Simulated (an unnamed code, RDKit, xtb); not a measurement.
# C4H9BO: ranking a sample of isomers, part 2 of 2

Which of a sample of isomers of C4H9BO is the most stable in the gas at 298.15 K, and what are its properties? The sample is small against all isomers, and the most stable one of this formula need not be in it.

xtb, the unnamed code and PySCF; isolated molecules.

## (10) c331a at MP2/def2-TZVPP

input.yaml

```yaml
basis:
  gaussian: {orbitals: def2-TZVPP}
crystal:
  periodic: [false, false, false]
  atoms:
    - {symbol: C, position_ang: [-2.178653, 1.031826, -0.299696]}
    - {symbol: C, position_ang: [-1.257144, 0.375352, -1.339051]}
    - {symbol: C, position_ang: [-0.352611, -0.655393, -0.656963]}
    - {symbol: C, position_ang: [0.504326, -0.004404, 0.421938]}
    - {symbol: B, position_ang: [-1.466846, 1.278772, 1.086927]}
    - {symbol: O, position_ang: [-0.248716, 0.763768, 1.363518]}
    - {symbol: H, position_ang: [-1.981248, 1.907902, 1.984646]}
    - {symbol: H, position_ang: [-3.045671, 0.375435, -0.080370]}
    - {symbol: H, position_ang: [-2.630518, 1.966877, -0.673802]}
    - {symbol: H, position_ang: [-1.829305, -0.094702, -2.155975]}
    - {symbol: H, position_ang: [-0.622294, 1.145853, -1.812751]}
    - {symbol: H, position_ang: [-0.971740, -1.449626, -0.201757]}
    - {symbol: H, position_ang: [0.314948, -1.150665, -1.381676]}
    - {symbol: H, position_ang: [1.059071, -0.761254, 0.998758]}
    - {symbol: H, position_ang: [1.250851, 0.667759, -0.037661]}
correlation: {method: mp2, frozen_orbitals: {H: 0, C: 1, O: 1, B: 1}}
```

Launch:

```sh
$ dft run input.yaml --threads 2 --pin off --max-ram 4350MiB --events-out events.jsonl --progress --plain --runs-dir runs
```

Output:

```text
Warning: RAYON_NUM_THREADS=2 ignored (pool sized by the plan → 2); use --threads N
Functional definition: HF
  name "HF"
  exchange = exact_x
  correlation = 0
1848 factors; integrals over basis functions are off by at most 9.5e-4 eV
mean field evaluation 1: about -6972.0936 eV, gradient 4.3e1 eV
mean field evaluation 2: about -6972.3752 eV, gradient 4.3e1 eV
mean field evaluation 4: about -6977.0493 eV, gradient 5.3e0 eV
mean field evaluation 8: about -6977.1314 eV, gradient 3.3e-1 eV
mean field -6977.13181614 eV, -256.4048649732 hartree, gradient 2.5e-6 eV, S^2 0.000000; 0 other end points of the search recorded, 0 dependent functions left out
6 core orbitals not correlated: weight in the atoms' cores, before any rotation towards them, 1.000 or more for the frozen orbitals, at most 0.000 for the correlated occupied ones
reference -6977.13181614 eV, -256.4048649732 hartree; 17, 17 occupied and 289, 289 virtual orbitals, 1848 factors
second order -27.64067842 eV of doubles, -0.00000000 eV of singles
Total energy: -7004.77249456 eV, -257.4206411698 hartree
```

Run time: 13 s. Hardware: 2 threads of Intel Xeon at 2.70GHz, shared host; peak memory 1 GiB.

## (11) c603c at CCSD(T)/def2-SVP

input.yaml

```yaml
crystal:
  periodic: [false, false, false]
  atoms:
    - symbol: C
      position_ang: [0.522565, 0.175086, -1.510492]
    - symbol: C
      position_ang: [0.800537, -1.175404, 2.068782]
    - symbol: C
      position_ang: [1.170047, 0.084553, 2.853933]
    - symbol: C
      position_ang: [2.251406, -0.839383, 2.419384]
    - symbol: B
      position_ang: [0.330744, -1.037686, 0.597086]
    - symbol: O
      position_ang: [0.866254, -0.052948, -0.161235]
    - symbol: H
      position_ang: [0.115539, 1.193515, -1.619219]
    - symbol: H
      position_ang: [-0.227039, -0.551273, -1.867878]
    - symbol: H
      position_ang: [1.425472, 0.096467, -2.137544]
    - symbol: H
      position_ang: [-0.496695, -1.778531, 0.102400]
    - symbol: H
      position_ang: [0.353995, -1.977276, 2.665085]
    - symbol: H
      position_ang: [0.898934, 0.110964, 3.913169]
    - symbol: H
      position_ang: [1.070895, 1.040912, 2.333031]
    - symbol: H
      position_ang: [2.740822, -1.462981, 3.172899]
    - symbol: H
      position_ang: [2.899685, -0.522071, 1.597822]
basis:
  gaussian: {orbitals: def2-SVP}
correlation: {method: ccsd_t, frozen_orbitals: {H: 0, C: 1, O: 1, B: 1}}
```

Launch:

```sh
$ dft run input.yaml --threads 2 --pin off --max-ram 4350MiB --events-out events.jsonl --progress --plain --runs-dir runs
```

Output, cut to the lines that bear on the results:

```text
Warning: RAYON_NUM_THREADS=2 ignored (pool sized by the plan → 2); use --threads N
[... 2 set-up lines as earlier in the session ...]
[...]
1321 factors; integrals over basis functions are off by at most 1.2e-3 eV
[...]
mean field -6968.32719387 eV, -256.0813010728 hartree, gradient 6.9e-7 eV, S^2 0.000000; 0 other end points of the search recorded, 0 dependent functions left out
6 core orbitals not correlated: weight in the atoms' cores, before any rotation towards them, 1.000 or more for the frozen orbitals, at most 0.000 for the correlated occupied ones
reference -6968.32719387 eV, -256.0813010728 hartree; 17, 17 occupied and 106, 106 virtual orbitals, 1321 factors
second order -22.44708481 eV of doubles, -0.00000000 eV of singles
cycle   1  -23.40237801 eV  change   -9.6e-1 eV  update   1.1e-1
[...]
cycle   9  -24.13772461 eV  change   -1.7e-5 eV  update   2.2e-5
perturbative correction -0.74046812 eV, -0.0272117014 hartree
Total energy: -6993.20538660 eV, -256.9955577926 hartree
```

Run time: 30 s. Hardware: 2 threads of Intel Xeon at 2.70GHz, shared host; peak memory 0.92 GiB.

## (12) The ranking

Energies in kcal/mol from c331a; G adds the thermal terms to the CCSD(T)/def2-SVP + MP2/def2-TZVPP - MP2/def2-SVP energy. The columns left of the relaxed level are at the tight-binding geometries.

| label | SMILES | spin | GFN2-xTB | HF/STO-3G | r2SCAN-D4/def2-SVP | B3LYP-D3(BJ)/def2-SVP | HF/def2-SVP | MP2/def2-SVP | CCSD(T)/def2-SVP + MP2/def2-TZVPP - MP2/def2-SVP | G | share at equilibrium | T1 |
| --- | --- | --- | --- | --- | --- | --- | --- | --- | --- | --- | --- | --- |
| c331a | B1CCCCO1 | singlet | 0.0 | 0.0 | 0.0 | 0.0 | 0.0 | 0.0 | 0.0 | 0.0 | 100.0 % | 0.012 |
| c603c | COBC1CC1 | singlet | 26.5 | 44.4 | 25.2 | 26.2 | 24.2 | 24.7 | 24.6 | 21.0 | < 0.1 % | 0.012 |
| c269b | BO/C=C/CC | singlet | 19.2 | 52.2 | 30.4 | 26.8 | 25.5 | 29.0 | 26.8 | 21.7 | < 0.1 % | 0.013 |

Lowest found: c331a, `B1CCCCO1`, a singlet. Bond lengths: C1–C2 1.536 Å, C2–C3 1.532 Å, C3–C4 1.524 Å, C1–B5 1.578 Å, C4–O6 1.430 Å, B5–O6 1.351 Å, B5–H7 1.211 Å, C1–H8 1.109 Å, C1–H9 1.104 Å, C2–H10 1.103 Å, C2–H11 1.105 Å, C3–H12 1.105 Å, C3–H13 1.103 Å, C4–H14 1.101 Å, C4–H15 1.105 Å. Some angles: C1–C2–C3 109.9°, C2–C1–B5 113.0°, C2–C3–C4 111.1°, C3–C4–O6 113.6°, C1–B5–O6 121.8°, C4–O6–B5 123.0°, C1–C2–H10 111.8°, C1–C2–H11 109.7°, C3–C2–H10 110.5°, C3–C2–H11 108.7°.

```xyz
15

C    -2.1787    1.0318   -0.2997
C    -1.2571    0.3754   -1.3391
C    -0.3526   -0.6554   -0.6570
C     0.5043   -0.0044    0.4219
B    -1.4668    1.2788    1.0869
O    -0.2487    0.7638    1.3635
H    -1.9812    1.9079    1.9846
H    -3.0457    0.3754   -0.0804
H    -2.6305    1.9669   -0.6738
H    -1.8293   -0.0947   -2.1560
H    -0.6223    1.1459   -1.8128
H    -0.9717   -1.4496   -0.2018
H     0.3149   -1.1507   -1.3817
H     1.0591   -0.7613    0.9988
H     1.2509    0.6678   -0.0377
```

## (13) Summary of results

The summary covers parts 1 to 2.

| quantity | value |
| --- | --- |
| lowest structure found | B1CCCCO1, singlet |
| next finalist | COBC1CC1, singlet, 21.0 kcal/mol higher in G |
| share at equilibrium, among the finalists | 100.0 % |
| funnel | 32 starts, 28 minima at GFN2-xTB, 10 screening runs, 3 relaxed, 3 ranked |

`B1CCCCO1` comes out lowest. Among the finalists first place is clear (21.0 kcal/mol); structures outside the list aren't covered. GFN2-xTB, HF/STO-3G, r2SCAN-D4/def2-SVP, B3LYP-D3(BJ)/def2-SVP, HF/def2-SVP and MP2/def2-SVP already put its bonding pattern lowest among the structures in one piece. One minimum inside the window was never screened. Lowest found is not proven lowest: the search is finite, and each finalist counts with one conformer. Only 14 drawn patterns were tried, so whole families of isomers are missing, and the result ranks this sample alone.
